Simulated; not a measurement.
A first try at a search for lower mean-field states of H4NOSb, SMILES [NH2][SbH][OH], using the program, Python API.

`run_states.py`
```python
"""Does a wider search find a lower mean-field state of H4NOSb?"""

import dft as az
from ase import Atoms
import numpy as np


def main() -> None:
    atoms = Atoms(["N", "Sb", "O", "H", "H", "H", "H"], positions=[
        (-0.8905, 0.3214, -0.9241),
        (-0.1288, 0.0505, 0.9652),
        (1.2036, -1.2499, 0.2159),
        (-1.4627, -0.453, -1.1506),
        (-1.5782, 1.1797, -0.8743),
        (0.9826, 1.4229, 0.7671),
        (1.9353, -1.3396, 0.9552),
    ])
    mol = az.Crystal.molecule_from_ase(atoms)
    symbols = [site.symbol for site in mol.cartesian_sites]

    start = np.array([site.position_ang for site in mol.cartesian_sites])
    for factor in [1.0, 1.5]:
        xyz = (start - start.mean(axis=0)) * factor
        scaled = az.Crystal.molecule()
        for symbol, place in zip(symbols, xyz):
            scaled = scaled.atom(symbol, place.tolist())
        job = (
            scaled.calculation()
            .basis(gaussian="def2-SVP")
            .functional("pbe")
            .spin("collinear")
        )
        for search in ("off", "standard"):
            try:
                summary = job.scf(lower_state_search=search).run(nproc=4, threads=1).report
            except az.DftError as error:
                print(f"x{factor} search {search}: {type(error).__name__}")
                continue
            state = summary["mean_field"]["state"]
            print(f"all distances x{factor}, search {search:8s} E = {summary['free_energy_ev']:.5f} eV  <S^2> = {abs(state['spin_squared']):.3f}  other states met: {len(summary['mean_field']['others'])}")


if __name__ == "__main__":
    main()
```

```console
$ python run_states.py
Traceback (most recent call last):
  File "run_states.py", line 44, in <module>
    main()
    ~~~~^^
  File "run_states.py", line 35, in main
    summary = job.scf(lower_state_search=search).run(nproc=4, threads=1).report
              ~~~~~~~~~~~~~~~~~~~~~~~~~~~~~~~~~~~~~~^^^^^^^^^^^^^^^^^^^^
TypeError: Calculation.run() got an unexpected keyword argument 'nproc'
```

Why does it end like this?

The fault: run() has no such keyword. The correction:

```diff
--- before
+++ after
@@ -34,3 +34,3 @@
             try:
-                summary = job.scf(lower_state_search=search).run(nproc=4, threads=1).report
+                summary = job.scf(lower_state_search=search).run(threads=1).report
             except az.DftError as error:
```

After the fix:

```console
$ python run_states.py
all distances x1.0, search off      E = -10132.11986 eV  <S^2> = 0.000  other states met: 0
all distances x1.0, search standard E = -10132.11986 eV  <S^2> = 0.000  other states met: 0
all distances x1.5, search off      E = -10119.53309 eV  <S^2> = 0.000  other states met: 0
all distances x1.5, search standard E = -10119.67817 eV  <S^2> = 0.958  other states met: 15
```

Total energies depend on the basis set; only differences at equal settings carry meaning. The count of other states can hold repeated and symmetry-equivalent ends of the search; scaling all distances is a test, and for more than two atoms no physical path. The geometry comes from a force field and isn't relaxed at this level. def2 sets replace the cores of elements past krypton by effective core potentials. The expectation value of S² is noticeably off S(S+1) in at least one run, so that state is spin-contaminated. The whole script took 28 s on 1 thread of Arm Neoverse V1, with other jobs on the host, peak memory 0.23 GiB.
